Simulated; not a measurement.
**Al36H12C4 slab: relaxing the atoms and single point**

Aim: for Al36H12C4 slab, 2 runs in a chain (relaxing the atoms and single point).

Computed with an electronic-structure code (DFT PBE+D3(BJ), scalar-relativistic, plane waves, PAW, unless a step's input says otherwise).

## Step 1: The structure to begin with

Symmetry: P1, No. 1, triclinic system. The conventional cell has a = 8.591 Å, b = 8.591 Å, c = 29.015 Å, α = 90.00°, β = 90.00°, γ = 120.00°. Al (site symmetry 1) is surrounded by 9 Al at 2.86 Å. Only part of the 52 independent sites is listed.

As a file:

```cif
data_structure
_symmetry_space_group_name_H-M 'P 1'
_symmetry_Int_Tables_number 1
_cell_length_a 8.5913
_cell_length_b 8.5913
_cell_length_c 29.0148
_cell_angle_alpha 90.000
_cell_angle_beta 90.000
_cell_angle_gamma 60.000
_cell_volume 1854.70
loop_
_atom_site_label
_atom_site_type_symbol
_atom_site_fract_x
_atom_site_fract_y
_atom_site_fract_z
_atom_site_occupancy
Al1 Al 0.00000 0.00000 0.20679 1
Al2 Al 0.00000 0.33333 0.20679 1
Al3 Al 0.00000 0.66667 0.20679 1
Al4 Al 0.33333 0.00000 0.20679 1
Al5 Al 0.33333 0.33333 0.20679 1
Al6 Al 0.33333 0.66667 0.20679 1
Al7 Al 0.66667 0.00000 0.20679 1
Al8 Al 0.66667 0.33333 0.20679 1
Al9 Al 0.66667 0.66667 0.20679 1
Al10 Al 0.11111 0.11111 0.28738 1
Al11 Al 0.11111 0.44444 0.28738 1
Al12 Al 0.11111 0.77778 0.28738 1
Al13 Al 0.44444 0.11111 0.28738 1
Al14 Al 0.44444 0.44444 0.28738 1
Al15 Al 0.44444 0.77778 0.28738 1
Al16 Al 0.77778 0.11111 0.28738 1
Al17 Al 0.77778 0.44444 0.28738 1
Al18 Al 0.77778 0.77778 0.28738 1
Al19 Al 0.22222 0.22222 0.36797 1
Al20 Al 0.22222 0.55556 0.36797 1
Al21 Al 0.22222 0.88889 0.36797 1
Al22 Al 0.55556 0.22222 0.36797 1
Al23 Al 0.55556 0.55556 0.36797 1
Al24 Al 0.55556 0.88889 0.36797 1
Al25 Al 0.88889 0.22222 0.36797 1
Al26 Al 0.88889 0.55556 0.36797 1
Al27 Al 0.88889 0.88889 0.36797 1
Al28 Al 0.00000 0.00000 0.44856 1
Al29 Al 0.00000 0.33333 0.44856 1
Al30 Al 0.00000 0.66667 0.44856 1
Al31 Al 0.33333 0.00000 0.44856 1
Al32 Al 0.33333 0.33333 0.44856 1
Al33 Al 0.33333 0.66667 0.44856 1
Al34 Al 0.66667 0.00000 0.44856 1
Al35 Al 0.66667 0.33333 0.44856 1
Al36 Al 0.66667 0.66667 0.44856 1
C1 C 0.24462 0.33333 0.57608 1
C2 C 0.42205 0.33333 0.57608 1
H1 H 0.13016 0.47028 0.57608 1
H2 H 0.23287 0.26486 0.54566 1
H3 H 0.23287 0.26486 0.60649 1
H4 H 0.53651 0.19638 0.57608 1
H5 H 0.43379 0.40181 0.54566 1
H6 H 0.43379 0.40181 0.60649 1
C3 C 0.24462 0.33333 0.71394 1
C4 C 0.42205 0.33333 0.71394 1
H7 H 0.13016 0.47028 0.71394 1
H8 H 0.23287 0.26486 0.68353 1
H9 H 0.23287 0.26486 0.74435 1
H10 H 0.53651 0.19638 0.71394 1
H11 H 0.43379 0.40181 0.68353 1
H12 H 0.43379 0.40181 0.74435 1
```

## Step 2: Relaxing the atoms: Al36H12C4 slab, no spin

The input, input.yaml:

```yaml
crystal:
  lattice:
    - [8.5913473914, 0.0, 0.0]
    - [4.2956736957, 7.4403250937, 0.0]
    - [0.0, 0.0, 29.0148057707]
  atoms:
    - { symbol: Al, position: [0.0, 0.0, 0.2067909759] }
    - { symbol: Al, position: [0.0, 0.3333333333, 0.2067909759] }
    - { symbol: Al, position: [0.0, 0.6666666667, 0.2067909759] }
    - { symbol: Al, position: [0.3333333333, 0.0, 0.2067909759] }
    - { symbol: Al, position: [0.3333333333, 0.3333333333, 0.2067909759] }
    - { symbol: Al, position: [0.3333333333, 0.6666666667, 0.2067909759] }
    - { symbol: Al, position: [0.6666666667, 0.0, 0.2067909759] }
    - { symbol: Al, position: [0.6666666667, 0.3333333333, 0.2067909759] }
    - { symbol: Al, position: [0.6666666667, 0.6666666667, 0.2067909759] }
    - { symbol: Al, position: [0.1111111111, 0.1111111111, 0.2873797831] }
    - { symbol: Al, position: [0.1111111111, 0.4444444444, 0.2873797831] }
    - { symbol: Al, position: [0.1111111111, 0.7777777778, 0.2873797831] }
    - { symbol: Al, position: [0.4444444444, 0.1111111111, 0.2873797831] }
    - { symbol: Al, position: [0.4444444444, 0.4444444444, 0.2873797831] }
    - { symbol: Al, position: [0.4444444444, 0.7777777778, 0.2873797831] }
    - { symbol: Al, position: [0.7777777778, 0.1111111111, 0.2873797831] }
    - { symbol: Al, position: [0.7777777778, 0.4444444444, 0.2873797831] }
    - { symbol: Al, position: [0.7777777778, 0.7777777778, 0.2873797831] }
    - { symbol: Al, position: [0.2222222222, 0.2222222222, 0.3679685904] }
    - { symbol: Al, position: [0.2222222222, 0.5555555556, 0.3679685904] }
    - { symbol: Al, position: [0.2222222222, 0.8888888889, 0.3679685904] }
    - { symbol: Al, position: [0.5555555556, 0.2222222222, 0.3679685904] }
    - { symbol: Al, position: [0.5555555556, 0.5555555556, 0.3679685904] }
    - { symbol: Al, position: [0.5555555556, 0.8888888889, 0.3679685904] }
    - { symbol: Al, position: [0.8888888889, 0.2222222222, 0.3679685904] }
    - { symbol: Al, position: [0.8888888889, 0.5555555556, 0.3679685904] }
    - { symbol: Al, position: [0.8888888889, 0.8888888889, 0.3679685904] }
    - { symbol: Al, position: [0.0, 0.0, 0.4485573977] }
    - { symbol: Al, position: [0.0, 0.3333333333, 0.4485573977] }
    - { symbol: Al, position: [0.0, 0.6666666667, 0.4485573977] }
    - { symbol: Al, position: [0.3333333333, 0.0, 0.4485573977] }
    - { symbol: Al, position: [0.3333333333, 0.3333333333, 0.4485573977] }
    - { symbol: Al, position: [0.3333333333, 0.6666666667, 0.4485573977] }
    - { symbol: Al, position: [0.6666666667, 0.0, 0.4485573977] }
    - { symbol: Al, position: [0.6666666667, 0.3333333333, 0.4485573977] }
    - { symbol: Al, position: [0.6666666667, 0.6666666667, 0.4485573977] }
    - { symbol: C, position: [0.2446151189, 0.3333333333, 0.5760784995] }
    - { symbol: C, position: [0.4220515478, 0.3333333333, 0.5760784995] }
    - { symbol: H, position: [0.1301609997, 0.4702839352, 0.5760784995] }
    - { symbol: H, position: [0.2328739848, 0.2648579652, 0.5456649579] }
    - { symbol: H, position: [0.2328739848, 0.2648579652, 0.606492041] }
    - { symbol: H, position: [0.5365056669, 0.1963827314, 0.5760784995] }
    - { symbol: H, position: [0.4337926819, 0.4018087015, 0.5456649579] }
    - { symbol: H, position: [0.4337926819, 0.4018087015, 0.606492041] }
    - { symbol: C, position: [0.2446151189, 0.3333333333, 0.71393915] }
    - { symbol: C, position: [0.4220515478, 0.3333333333, 0.71393915] }
    - { symbol: H, position: [0.1301609997, 0.4702839352, 0.71393915] }
    - { symbol: H, position: [0.2328739848, 0.2648579652, 0.6835256085] }
    - { symbol: H, position: [0.2328739848, 0.2648579652, 0.7443526916] }
    - { symbol: H, position: [0.5365056669, 0.1963827314, 0.71393915] }
    - { symbol: H, position: [0.4337926819, 0.4018087015, 0.6835256085] }
    - { symbol: H, position: [0.4337926819, 0.4018087015, 0.7443526916] }
scf:
  occupations: { method: gaussian, width: 0.1 }
output:
  forces: true
  stress: false
  efg: {}
  write_density: true
  write_potential: true
  elf: true
  volumetric_format: npy
hamiltonian:
  xc: pbe
  dispersion: d3bj
efield:
  axis: 3
  dipole_correction: true
kpoints:
  mp_grid: { grid: [5, 5, 1] }
relax:
  f_tol: 0.02
  constraints:
    - { sites: [9, 10, 11, 12, 13, 14, 15, 16, 17, 0, 1, 2, 3, 4, 5, 6, 7, 8] }
```

Run with:

```
$ dft run input.yaml --threads 8 --pin off --max-ram 20480MiB --backend cpu --events-out ev --progress --plain --runs-dir out
```

Output:

```text
Warning: RAYON_NUM_THREADS=8 ignored (pool sized by the plan → 8); use --threads N
Engine: dft, x86_64-unknown-linux-gnu
Pseudopotentials: kind: paw
Pseudopotential: Al, paw, valence charge 3, recommended cutoff 420 eV (normal), Al.paw
Pseudopotential: C, paw, valence charge 4, recommended cutoff 420 eV (normal), C.paw
Pseudopotential: H, paw, valence charge 1, recommended cutoff 420 eV (normal), H.paw
Functional definition: PBE
  parameter kappa = 0.804
  parameter beta = 0.06672455060314922
  exchange = pbe_x(kappa = kappa, mu = beta*pi^2/3)
  correlation = pbe_c(beta = beta)
Crystal: 52 atoms, lattice volume = 1854.697 Å³
Basis set: ecut = 420 eV, 36331 PW (Γ), exchange–correlation on 120×120×400 points (8 copies of the dense FFT grid, shifted against one another)
Bands: 120, of which v1, the nominal top of the filled ones, is band 68 counted from 1 (67 counted from 0)
Symmetry: 1 space group operations
Space group: P1 (ITA 1), of the structure as read, at distance tolerance 1.2e-4 Å
k-points: 13 of 25 (time reversal used)
Non-local potential: Al, projectors of the file, l = 0: 2, l = 1: 2, l = 2: 1
Non-local potential: C, projectors of the file, l = 0: 2, l = 1: 2, l = 2: 1
Non-local potential: H, projectors of the file, l = 0: 2, l = 1: 1
PAW form: soft (Blöchl's): semilocal exchange-correlation on the pseudo side does not see the compensation charge
PAW one-centre angular grid: Al, 110 points (default); XC on 64 Gauss nodes
PAW one-centre angular grid: C, 110 points (default); XC on 64 Gauss nodes
PAW one-centre angular grid: H, 110 points (default); XC on 64 Gauss nodes
Initial density: superposition of atomic densities (neutral atoms: chi_scale 0, normalization atom), corrected by the library's trained network
Initial wavefunctions: pseudopotential atomic-orbital guess
Functional: x = pbe(κ = 0.804, μ = 0.2195149727645171), c = pbe(β = 0.06672455060314922)
SCF iter   1: F=—  HF=-20550.570539 eV  |F-HF|=—  |Δ(HF+E_count)|=         —  Δρ=1.78e-3  dr2=2.81e-1  ethr=1.77e-3  p=0.031 e·Å  D=3.03e-3 V/Å  ΔV_dip=-0.09 eV  dr2_dipole=1.41e-3  V_vac-E_F(+/−)=3.85/3.95 eV  ⟨swp⟩=13.2  Hψ=12286  notcnv=0  defer=116
efield: sawtooth ramp at fractional position 0.9256 (placed from the atoms, in the widest stretch of the axis that holds none; the zero of the levels goes with the place), width 0.1000; the density the first Hamiltonian is built on has a dipole p = 0.031 e·Å; the dipole correction subtracts the counter field D = 3.03e-3 V/Å, which shifts the + side's vacuum level by -0.09 eV against the − side's; the planar-averaged density in the ramp window peaks in size at 3.0e-4 e/Å³
preconditioner: auto → LDOS  [metal: Δε(μ)=0.055 eV  Ē_g=7.341 eV  σ=0.100 eV  W_gap=0.30  n_scr=190 (ndim 8)  ℏωp=9.9 eV  f_vac=0.508  D(μ)=18.20/eV (n_scr^D=66)  β→1.0]
SCF iter   2: F=—  HF=-20550.611270 eV  |F-HF|=—  |Δ(HF+E_count)|=   4.07e-2  Δρ=2.65e-3  dr2=2.18e-1  ethr=2.07e-4  p=0.027 e·Å  D=2.64e-3 V/Å  ΔV_dip=-0.08 eV  dr2_dipole=1.50e-3  V_vac-E_F(+/−)=3.96/4.03 eV  ⟨swp⟩=2.6  Hψ=2625  notcnv=0  defer=220
SCF iter   3: F=—  HF=-20550.544217 eV  |F-HF|=—  |Δ(HF+E_count)|=   6.71e-2  Δρ=3.94e-4  dr2=7.65e-3  ethr=1.60e-4  p=0.029 e·Å  D=2.83e-3 V/Å  ΔV_dip=-0.08 eV  dr2_dipole=2.61e-4  V_vac-E_F(+/−)=3.95/4.03 eV  ⟨swp⟩=2.0  Hψ=2317  notcnv=0  defer=225
SCF iter   4: F=—  HF=-20550.543943 eV  |F-HF|=—  |Δ(HF+E_count)|=   2.73e-4  Δρ=1.14e-4  dr2=7.64e-4  ethr=5.63e-6  p=0.039 e·Å  D=3.81e-3 V/Å  ΔV_dip=-0.11 eV  dr2_dipole=4.84e-5  V_vac-E_F(+/−)=3.93/4.04 eV  ⟨swp⟩=2.0  Hψ=1889  notcnv=0  defer=225
SCF iter   5: F=—  HF=-20550.543935 eV  |F-HF|=—  |Δ(HF+E_count)|=   8.70e-6  Δρ=4.90e-5  dr2=9.55e-5  ethr=5.62e-7  p=0.043 e·Å  D=4.15e-3 V/Å  ΔV_dip=-0.12 eV  dr2_dipole=5.57e-6  V_vac-E_F(+/−)=3.93/4.05 eV  ⟨swp⟩=2.0  Hψ=1898  notcnv=0  defer=225
[... 200 lines left out ...]
[... 4 lines left out ...]
--- Relaxed structure (4 steps of the walk, 4 accepted, 0 SCFs on fresh bases) ---
  F+E_penalty+E_count = -20550.62869338 eV   max|allowed force component| = 1.689e-2 eV/Å
  atoms:
    - { symbol: Al, position: [0.0, 0.0, 0.20679097589999998] }
    - { symbol: Al, position: [2.7755575615628914e-17, 0.3333333332999999, 0.20679097589999998] }
    - { symbol: Al, position: [5.551115123125783e-17, 0.6666666666999999, 0.20679097589999998] }
    - { symbol: Al, position: [0.3333333333, 0.0, 0.20679097589999998] }
    - { symbol: Al, position: [0.3333333333, 0.3333333332999999, 0.20679097589999998] }
    - { symbol: Al, position: [0.33333333330000003, 0.6666666666999999, 0.20679097589999998] }
    - { symbol: Al, position: [0.6666666667, 0.0, 0.20679097589999998] }
    - { symbol: Al, position: [0.6666666667, 0.3333333332999999, 0.20679097589999998] }
    - { symbol: Al, position: [0.6666666667000001, 0.6666666666999999, 0.20679097589999998] }
    - { symbol: Al, position: [0.11111111110000002, 0.11111111109999999, 0.2873797831] }
    - { symbol: Al, position: [0.11111111110000005, 0.44444444439999997, 0.2873797831] }
    - { symbol: Al, position: [0.11111111110000005, 0.7777777777999999, 0.2873797831] }
    - { symbol: Al, position: [0.44444444439999997, 0.11111111109999999, 0.2873797831] }
    - { symbol: Al, position: [0.4444444444000001, 0.44444444439999997, 0.2873797831] }
    - { symbol: Al, position: [0.4444444444000001, 0.7777777777999999, 0.2873797831] }
    - { symbol: Al, position: [0.7777777778, 0.11111111109999999, 0.2873797831] }
    - { symbol: Al, position: [0.7777777778, 0.44444444439999997, 0.2873797831] }
    - { symbol: Al, position: [0.7777777778000001, 0.7777777777999999, 0.2873797831] }
    - { symbol: Al, position: [0.2221029587540715, 0.22212673923317192, 0.36519759328209733] }
    - { symbol: Al, position: [0.22205769585673496, 0.5559347477158885, 0.365210046621472] }
    - { symbol: Al, position: [0.22219404538074466, 0.8889648233233834, 0.3654399829180491] }
    - { symbol: Al, position: [0.5558314891803305, 0.22212092065385367, 0.3652016265048845] }
    - { symbol: Al, position: [0.5555995590389965, 0.5557365069855664, 0.3653350695471714] }
    - { symbol: Al, position: [0.5556235753892486, 0.888877994080979, 0.3654336396261575] }
    - { symbol: Al, position: [0.8889461624930299, 0.22218528658960313, 0.36538850570651366] }
    - { symbol: Al, position: [0.8887639985540774, 0.5557509957349337, 0.36536720300291] }
    - { symbol: Al, position: [0.8888845817610315, 0.8889347826054503, 0.36546158816316776] }
    - { symbol: Al, position: [-2.7700139785067553e-5, 5.691041501085238e-5, 0.4449899634236035] }
    - { symbol: Al, position: [-7.875359482942268e-5, 0.33346700775061916, 0.4447412674294938] }
    - { symbol: Al, position: [0.00024085243518878752, 0.6664407986718823, 0.44496024927442585] }
    - { symbol: Al, position: [0.33333849886207856, 0.00013494424399834848, 0.44489259736404907] }
    - { symbol: Al, position: [0.3332965429395999, 0.3334546250282072, 0.44402983231942683] }
    - { symbol: Al, position: [0.33338801805914, 0.666601046712717, 0.4448525557774986] }
    - { symbol: Al, position: [0.6664348380527164, 0.0003123037528642925, 0.44498245711711193] }
    - { symbol: Al, position: [0.6667026056496212, 0.33342804239682644, 0.4447223261940566] }
    - { symbol: Al, position: [0.6666771678547632, 0.666732590323944, 0.4449703584726617] }
    - { symbol: C, position: [0.24468004872013957, 0.3317390998026904, 0.5728532374716803] }
    - { symbol: C, position: [0.4222983010868574, 0.3317455206052238, 0.572907303014467] }
    - { symbol: H, position: [0.12902743919275123, 0.4690832959955381, 0.572553159523828] }
    - { symbol: H, position: [0.23278173084648587, 0.26246168279331, 0.5422785493109137] }
    - { symbol: H, position: [0.23189466784669666, 0.2631499594535037, 0.6033402311473106] }
    - { symbol: H, position: [0.5379523444657714, 0.19439772883073952, 0.5728216298339813] }
    - { symbol: H, position: [0.43471044787562335, 0.40041793429426875, 0.5422738037171291] }
    - { symbol: H, position: [0.4345637965118192, 0.40094043283672076, 0.6033341504007931] }
    - { symbol: C, position: [0.24444293345581103, 0.3333758769660383, 0.7167808755116508] }
    - { symbol: C, position: [0.42223868741490533, 0.33332360391807603, 0.7167870008298981] }
    - { symbol: H, position: [0.12899176190536732, 0.470790892049914, 0.7165423950673045] }
    - { symbol: H, position: [0.2324129734721237, 0.26406801400812885, 0.686347459403659] }
    - { symbol: H, position: [0.23171066688674535, 0.26527595932434833, 0.7473826866460594] }
    - { symbol: H, position: [0.5376892655255954, 0.1959088231449636, 0.7165344592292691] }
    - { symbol: H, position: [0.4342648898372205, 0.40268878497677607, 0.6863654746443528] }
    - { symbol: H, position: [0.4349761274344559, 0.4013660968393147, 0.7474003444264417] }
```

Run time: 2.9 min. Hardware: 8 threads of Intel Xeon Platinum 8259CL at 2.50GHz (Skylake/Cascade Lake), shared host; peak memory 8.7 GiB.

Step by step:

| step | energy from step 1 (eV/cell) | largest force component (eV/Å) |
| --- | --- | --- |
| 1 | 0.0000 | 0.2180 |
| 2 | -0.0805 | 0.0938 |
| 3 | -0.0845 | 0.0438 |
| 4 | -0.0848 | 0.0169 |

Step 1 is the start.

A dipole layer in the vacuum cancels the field that periodic copies would set up if the slab's two faces differ.

Atoms 10, 11, 12, 13, 14, 15, 16, 17, 18, 1, 2, 3, 4, 5, 6, 7, 8, 9 (counted from 1; the input counts from 0) are held at their places.

Density in a lattice plane of the grid's cell (edges 8.59 and 29.01 Å, at 0.232 of the third edge), which holds Al and C and H.

Ten even steps from ' ' (0.00 e/Å³) to '@' (1.68 e/Å³):
```
                
                
                
                
    %%..        
    ****        
                
    @@::        
    %%==        
                
................
................
....  ..  ....  
................
..    ..    ..  
................
                
                
                
                
```
Columns run along the first of these edges and rows up along the second, over one cell in 8 and 20 even steps from the bottom left corner. Atoms in the plane (fractional): Al at (0.22, 0.37), Al at (0.56, 0.37), Al at (0.89, 0.37), C at (0.33, 0.57), H at (0.26, 0.54), H at (0.26, 0.60), C at (0.33, 0.72), H at (0.26, 0.69), H at (0.27, 0.75).

ELF in the same plane.

Values, 12 rows by 6 columns:
```
0.00 0.00 0.00 0.00 0.00 0.00
0.00 0.02 0.00 0.00 0.00 0.00
0.01 0.96 0.89 0.03 0.00 0.00
0.00 0.74 0.75 0.01 0.00 0.00
0.00 0.45 0.38 0.15 0.00 0.00
0.36 0.09 0.07 0.13 0.35 0.23
0.54 0.54 0.54 0.54 0.53 0.54
0.52 0.61 0.52 0.61 0.52 0.61
0.54 0.31 0.53 0.31 0.53 0.31
0.59 0.52 0.59 0.52 0.59 0.51
0.00 0.00 0.00 0.00 0.00 0.00
0.00 0.00 0.00 0.00 0.00 0.00
```
Columns run along the first of these edges and rows up along the second, over one cell in 6 and 12 even steps from the bottom left corner. Atoms in the plane (fractional): Al at (0.22, 0.37), Al at (0.56, 0.37), Al at (0.89, 0.37), C at (0.33, 0.57), H at (0.26, 0.54), H at (0.26, 0.60), C at (0.33, 0.72), H at (0.26, 0.69), H at (0.27, 0.75).

Both are smooth fields of the valence electrons: close to the nuclei they are not physical.

Outside the cores ELF peaks at 1.00 at H; 0.94 on the C–C line, 0.7 Å from C; 0.77 beside Al, off the lines to its neighbours, 1.1 Å from Al.

(Continued in part 2 of 2.)
